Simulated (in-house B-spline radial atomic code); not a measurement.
# Hs³⁺: a fraction of an electron moved 7s → 7d, part 2 of 2

Aim: the energy of Hs³⁺ as a fraction of an electron is moved 7s → 7d, to see how far it bends away from a straight line.

Calculated with an in-house B-spline radial atomic code; scalar-relativistic (X2C) PW91, spin-polarised. Aim: the energy of Hs³⁺ as a fraction of an electron is moved 7s → 7d, to see how far it bends away from a straight line. Earlier steps stand in the parts before.

### Step 6. 0.5 electron moved 7s → 7d

The run's settings:

```ini
Z = 108
electrons = 105.0
configuration = [Rn] 5f14 6d4 7s0.5 7d0.5
hamiltonian = x2c
method = pw91,pw91
spin_polarised = True
nucleus = fermi
rms_radius = 5.966643181944908
mass_number = 269
atomic_mass = 269.133649
speed_of_light = 137.035999084
```

Result record:

```text
{
  "status": "converged",
  "iterations": 9,
  "energy [hartree]": {"total": -42616.4020518, "kinetic": 58578.0990893, "nuclear": -115877.906411, "coulomb": 15352.6202057, "xc": -669.214935946},
  "orbitals [hartree, bohr; first row names the columns]": [
    ["name", "occ", "eps", "<r>"],
    ["1s up", 1.0, -6362.7957, 0.0094695],
    ["1s down", 1.0, -6362.7953, 0.0094695],
    ["2s up", 1.0, -1272.1107, 0.042856],
    ["2s down", 1.0, -1272.1055, 0.042856],
    ["2p up", 3.0, -995.4675, 0.042421],
    ["2p down", 3.0, -995.46286, 0.042421],
    ["3s up", 1.0, -338.1951, 0.11379],
    ["3s down", 1.0, -338.19327, 0.11379],
    ["3p up", 3.0, -263.7131, 0.12137],
    ["3p down", 3.0, -263.71124, 0.12137],
    ["3d up", 5.0, -208.90252, 0.11313],
    ["3d down", 5.0, -208.89903, 0.11313],
    ["4s up", 1.0, -95.270341, 0.24466],
    ["4s down", 1.0, -95.266181, 0.24466],
    ["4p up", 3.0, -70.977278, 0.26967],
    ["4p down", 3.0, -70.973473, 0.26967],
    ["4d up", 5.0, -50.419693, 0.28082],
    ["4d down", 5.0, -50.415187, 0.28081],
    ["5s up", 1.0, -24.53191, 0.48819],
    ["5s down", 1.0, -24.522091, 0.48821],
    ["5p up", 3.0, -16.48661, 0.5565],
    ["5p down", 3.0, -16.477886, 0.55653],
    ["4f up", 7.0, -31.676628, 0.26825],
    ["4f down", 7.0, -31.672381, 0.26824],
    ["5d up", 5.0, -9.2255759, 0.63784],
    ["5d down", 5.0, -9.2167254, 0.63751],
    ["6s up", 1.0, -5.0724841, 1.0288],
    ["6s down", 1.0, -5.0274627, 1.0222],
    ["6p up", 3.0, -3.0291087, 1.274],
    ["6p down", 3.0, -2.9450467, 1.2612],
    ["5f up", 7.0, -2.8189983, 0.80332],
    ["5f down", 7.0, -2.7975613, 0.79732],
    ["6d up", 4.0, -1.3614064, 1.7901],
    ["7s up", 0.5, -1.3195233, 2.3397],
    ["7d up", 0.5, -0.51309907, 4.395]
  ],
  "sum_r [bohr^k]": {"-1": 1158.219, "1": 53.19834, "2": 62.22765},
  "energy_minus_base [hartree]": 0.39829647
}
```

Wall time 0.16 s (1 thread, shared host).

### Step 7. 0.625 electron moved 7s → 7d

Changes to the settings of step 6:

```diff
@@ -2,3 +2,3 @@
 electrons = 105.0
-configuration = [Rn] 5f14 6d4 7s0.5 7d0.5
+configuration = [Rn] 5f14 6d4 7s0.375 7d0.625
 hamiltonian = x2c
```

Result record:

```text
{
  "status": "converged",
  "iterations": 9,
  "energy [hartree]": {"total": -42616.3010819, "kinetic": 58577.8703527, "nuclear": -115875.614693, "coulomb": 15350.6322026, "xc": -669.188943786},
  "orbitals [hartree, bohr; first row names the columns]": [
    ["name", "occ", "eps", "<r>"],
    ["1s up", 1.0, -6362.8157, 0.0094695],
    ["1s down", 1.0, -6362.8154, 0.0094695],
    ["2s up", 1.0, -1272.13, 0.042856],
    ["2s down", 1.0, -1272.1248, 0.042856],
    ["2p up", 3.0, -995.48674, 0.042421],
    ["2p down", 3.0, -995.4821, 0.042421],
    ["3s up", 1.0, -338.21425, 0.11379],
    ["3s down", 1.0, -338.21245, 0.11379],
    ["3p up", 3.0, -263.73224, 0.12137],
    ["3p down", 3.0, -263.73041, 0.12137],
    ["3d up", 5.0, -208.92164, 0.11313],
    ["3d down", 5.0, -208.91816, 0.11313],
    ["4s up", 1.0, -95.289493, 0.24466],
    ["4s down", 1.0, -95.285364, 0.24466],
    ["4p up", 3.0, -70.996417, 0.26967],
    ["4p down", 3.0, -70.992657, 0.26967],
    ["4d up", 5.0, -50.43882, 0.28082],
    ["4d down", 5.0, -50.434359, 0.28081],
    ["5s up", 1.0, -24.551014, 0.48819],
    ["5s down", 1.0, -24.541208, 0.48821],
    ["5p up", 3.0, -16.505677, 0.5565],
    ["5p down", 3.0, -16.496992, 0.55653],
    ["4f up", 7.0, -31.695756, 0.26825],
    ["4f down", 7.0, -31.691551, 0.26824],
    ["5d up", 5.0, -9.2445525, 0.63783],
    ["5d down", 5.0, -9.2357979, 0.6375],
    ["6s up", 1.0, -5.0912675, 1.0288],
    ["6s down", 1.0, -5.0461902, 1.0222],
    ["6p up", 3.0, -3.0474979, 1.2734],
    ["6p down", 3.0, -2.9634843, 1.2609],
    ["5f up", 7.0, -2.837854, 0.80325],
    ["5f down", 7.0, -2.8165035, 0.79726],
    ["6d up", 4.0, -1.3769323, 1.7857],
    ["7s up", 0.375, -1.3311452, 2.3354],
    ["7d up", 0.625, -0.5221182, 4.37]
  ],
  "sum_r [bohr^k]": {"-1": 1158.197, "1": 53.4169, "2": 63.90065},
  "energy_minus_base [hartree]": 0.499266363
}
```

Run time: 0.18 s. Hardware: 1 thread, shared host.

### Step 8. 0.75 electron moved 7s → 7d

Changes to the settings of step 7:

```diff
@@ -2,3 +2,3 @@
 electrons = 105.0
-configuration = [Rn] 5f14 6d4 7s0.375 7d0.625
+configuration = [Rn] 5f14 6d4 7s0.25 7d0.75
 hamiltonian = x2c
```

Result record:

```text
{
  "status": "converged",
  "iterations": 10,
  "energy [hartree]": {"total": -42616.1998073, "kinetic": 58577.6394182, "nuclear": -115873.336068, "coulomb": 15348.660906, "xc": -669.164062965},
  "orbitals [hartree, bohr; first row names the columns]": [
    ["name", "occ", "eps", "<r>"],
    ["1s up", 1.0, -6362.8354, 0.0094695],
    ["1s down", 1.0, -6362.8354, 0.0094695],
    ["2s up", 1.0, -1272.1491, 0.042856],
    ["2s down", 1.0, -1272.1439, 0.042856],
    ["2p up", 3.0, -995.50583, 0.042421],
    ["2p down", 3.0, -995.5012, 0.042421],
    ["3s up", 1.0, -338.23325, 0.11379],
    ["3s down", 1.0, -338.23148, 0.11379],
    ["3p up", 3.0, -263.75124, 0.12137],
    ["3p down", 3.0, -263.74944, 0.12137],
    ["3d up", 5.0, -208.94062, 0.11313],
    ["3d down", 5.0, -208.93714, 0.11313],
    ["4s up", 1.0, -95.308497, 0.24466],
    ["4s down", 1.0, -95.304401, 0.24466],
    ["4p up", 3.0, -71.015409, 0.26967],
    ["4p down", 3.0, -71.011693, 0.26967],
    ["4d up", 5.0, -50.4578, 0.28082],
    ["4d down", 5.0, -50.453384, 0.28081],
    ["5s up", 1.0, -24.569972, 0.48818],
    ["5s down", 1.0, -24.560177, 0.48821],
    ["5p up", 3.0, -16.524598, 0.55649],
    ["5p down", 3.0, -16.515952, 0.55652],
    ["4f up", 7.0, -31.714737, 0.26825],
    ["4f down", 7.0, -31.710573, 0.26824],
    ["5d up", 5.0, -9.2633821, 0.63783],
    ["5d down", 5.0, -9.2547242, 0.6375],
    ["6s up", 1.0, -5.1099011, 1.0287],
    ["6s down", 1.0, -5.0647706, 1.0222],
    ["6p up", 3.0, -3.0657224, 1.2729],
    ["6p down", 3.0, -2.9817731, 1.2607],
    ["5f up", 7.0, -2.8565609, 0.80318],
    ["5f down", 7.0, -2.8352992, 0.79721],
    ["6d up", 4.0, -1.3922276, 1.7813],
    ["7s up", 0.25, -1.3424181, 2.3311],
    ["7d up", 0.75, -0.53108612, 4.3451]
  ],
  "sum_r [bohr^k]": {"-1": 1158.175, "1": 53.63017, "2": 65.51326},
  "energy_minus_base [hartree]": 0.600541028
}
```

Run time: 0.18 s. Hardware: 1 thread, shared host.

### Step 9. 0.875 electron moved 7s → 7d

Changes to the settings of step 8:

```diff
@@ -2,3 +2,3 @@
 electrons = 105.0
-configuration = [Rn] 5f14 6d4 7s0.25 7d0.75
+configuration = [Rn] 5f14 6d4 7s0.125 7d0.875
 hamiltonian = x2c
```

Result record:

```text
{
  "status": "converged",
  "iterations": 10,
  "energy [hartree]": {"total": -42616.0982554, "kinetic": 58577.4061767, "nuclear": -115871.072003, "coulomb": 15346.7079055, "xc": -669.140334949},
  "orbitals [hartree, bohr; first row names the columns]": [
    ["name", "occ", "eps", "<r>"],
    ["1s up", 1.0, -6362.8551, 0.0094695],
    ["1s down", 1.0, -6362.8552, 0.0094695],
    ["2s up", 1.0, -1272.1681, 0.042856],
    ["2s down", 1.0, -1272.1629, 0.042856],
    ["2p up", 3.0, -995.52476, 0.042421],
    ["2p down", 3.0, -995.52013, 0.042421],
    ["3s up", 1.0, -338.25208, 0.11379],
    ["3s down", 1.0, -338.25035, 0.11379],
    ["3p up", 3.0, -263.77007, 0.12137],
    ["3p down", 3.0, -263.7683, 0.12137],
    ["3d up", 5.0, -208.95943, 0.11313],
    ["3d down", 5.0, -208.95596, 0.11313],
    ["4s up", 1.0, -95.327338, 0.24466],
    ["4s down", 1.0, -95.323274, 0.24466],
    ["4p up", 3.0, -71.034237, 0.26967],
    ["4p down", 3.0, -71.030566, 0.26967],
    ["4d up", 5.0, -50.476616, 0.28082],
    ["4d down", 5.0, -50.472245, 0.28081],
    ["5s up", 1.0, -24.588767, 0.48818],
    ["5s down", 1.0, -24.578984, 0.48821],
    ["5p up", 3.0, -16.543356, 0.55649],
    ["5p down", 3.0, -16.534749, 0.55652],
    ["4f up", 7.0, -31.733554, 0.26825],
    ["4f down", 7.0, -31.729431, 0.26824],
    ["5d up", 5.0, -9.2820486, 0.63782],
    ["5d down", 5.0, -9.2734881, 0.63749],
    ["6s up", 1.0, -5.1283698, 1.0287],
    ["6s down", 1.0, -5.0831887, 1.0221],
    ["6p up", 3.0, -3.0837664, 1.2723],
    ["6p down", 3.0, -2.9998987, 1.2604],
    ["5f up", 7.0, -2.8751031, 0.8031],
    ["5f down", 7.0, -2.8539326, 0.79715],
    ["6d up", 4.0, -1.4072775, 1.7768],
    ["7s up", 0.125, -1.353337, 2.3268],
    ["7d up", 0.875, -0.53985579, 4.3202]
  ],
  "sum_r [bohr^k]": {"-1": 1158.154, "1": 53.83811, "2": 67.06659},
  "energy_minus_base [hartree]": 0.702092939
}
```

Run time: 0.2 s. Hardware: 1 thread, shared host.

### Step 10. 1 electron moved 7s → 7d

Changes to the settings of step 9:

```diff
@@ -2,3 +2,3 @@
 electrons = 105.0
-configuration = [Rn] 5f14 6d4 7s0.125 7d0.875
+configuration = [Rn] 5f14 6d4 7d1
 hamiltonian = x2c
```

Result record:

```text
{
  "status": "converged",
  "iterations": 10,
  "energy [hartree]": {"total": -42615.99644, "kinetic": 58577.1706394, "nuclear": -115868.823143, "coulomb": 15344.7738319, "xc": -669.11776835},
  "orbitals [hartree, bohr; first row names the columns]": [
    ["name", "occ", "eps", "<r>"],
    ["1s up", 1.0, -6362.8745, 0.0094695],
    ["1s down", 1.0, -6362.8749, 0.0094695],
    ["2s up", 1.0, -1272.1869, 0.042856],
    ["2s down", 1.0, -1272.1817, 0.042856],
    ["2p up", 3.0, -995.54352, 0.042421],
    ["2p down", 3.0, -995.53889, 0.042421],
    ["3s up", 1.0, -338.27074, 0.11379],
    ["3s down", 1.0, -338.26905, 0.11379],
    ["3p up", 3.0, -263.78873, 0.12137],
    ["3p down", 3.0, -263.78699, 0.12137],
    ["3d up", 5.0, -208.97806, 0.11313],
    ["3d down", 5.0, -208.97461, 0.11313],
    ["4s up", 1.0, -95.34601, 0.24466],
    ["4s down", 1.0, -95.341978, 0.24466],
    ["4p up", 3.0, -71.052896, 0.26967],
    ["4p down", 3.0, -71.04927, 0.26967],
    ["4d up", 5.0, -50.495262, 0.28082],
    ["4d down", 5.0, -50.490937, 0.28081],
    ["5s up", 1.0, -24.607394, 0.48818],
    ["5s down", 1.0, -24.597622, 0.48821],
    ["5p up", 3.0, -16.561946, 0.55649],
    ["5p down", 3.0, -16.553377, 0.55652],
    ["4f up", 7.0, -31.752202, 0.26825],
    ["4f down", 7.0, -31.748121, 0.26824],
    ["5d up", 5.0, -9.3005461, 0.63781],
    ["5d down", 5.0, -9.2920838, 0.63749],
    ["6s up", 1.0, -5.1466667, 1.0286],
    ["6s down", 1.0, -5.1014383, 1.0221],
    ["6p up", 3.0, -3.1016213, 1.2717],
    ["6p down", 3.0, -3.0178546, 1.2602],
    ["5f up", 7.0, -2.8934745, 0.80302],
    ["5f down", 7.0, -2.8723978, 0.7971],
    ["6d up", 4.0, -1.4220748, 1.7723],
    ["7d up", 1.0, -0.54835025, 4.2953]
  ],
  "sum_r [bohr^k]": {"-1": 1158.133, "1": 54.04075, "2": 68.56283},
  "energy_minus_base [hartree]": 0.803908302
}
```

Wall time 0.19 s (1 thread, shared host).

### Step 11. Results

The summary covers parts 1 to 2.

| fraction | energy change (eV) | less the straight line (eV) | level 7s up (eV) | level 7d up (eV) | sum of <r²> (bohr²) |
| --- | --- | --- | --- | --- | --- |
| 0 | 0.0000 | 0.0000 | -34.561 | empty | 54.940 |
| 0.125 | 2.6696 | -0.0648 | -34.905 | -13.385 | 56.850 |
| 0.25 | 5.3751 | -0.0938 | -35.247 | -13.508 | 58.699 |
| 0.375 | 8.1004 | -0.1029 | -35.581 | -13.723 | 60.493 |
| 0.5 | 10.8382 | -0.0995 | -35.906 | -13.962 | 62.228 |
| 0.625 | 13.5857 | -0.0864 | -36.222 | -14.208 | 63.901 |
| 0.75 | 16.3416 | -0.0650 | -36.529 | -14.452 | 65.513 |
| 0.875 | 19.1049 | -0.0361 | -36.826 | -14.690 | 67.067 |
| 1 | 21.8755 | 0.0000 | empty | -14.921 | 68.563 |

**Reading.** From fraction 0 to 1 the energy changes by 21.875 eV. It sags under the straight line by up to 0.10 eV (at 0.375). Slater's transition state, the slope from the orbital energies at fraction 0.5 (Janak's theorem), gives 21.944 eV for the whole step.
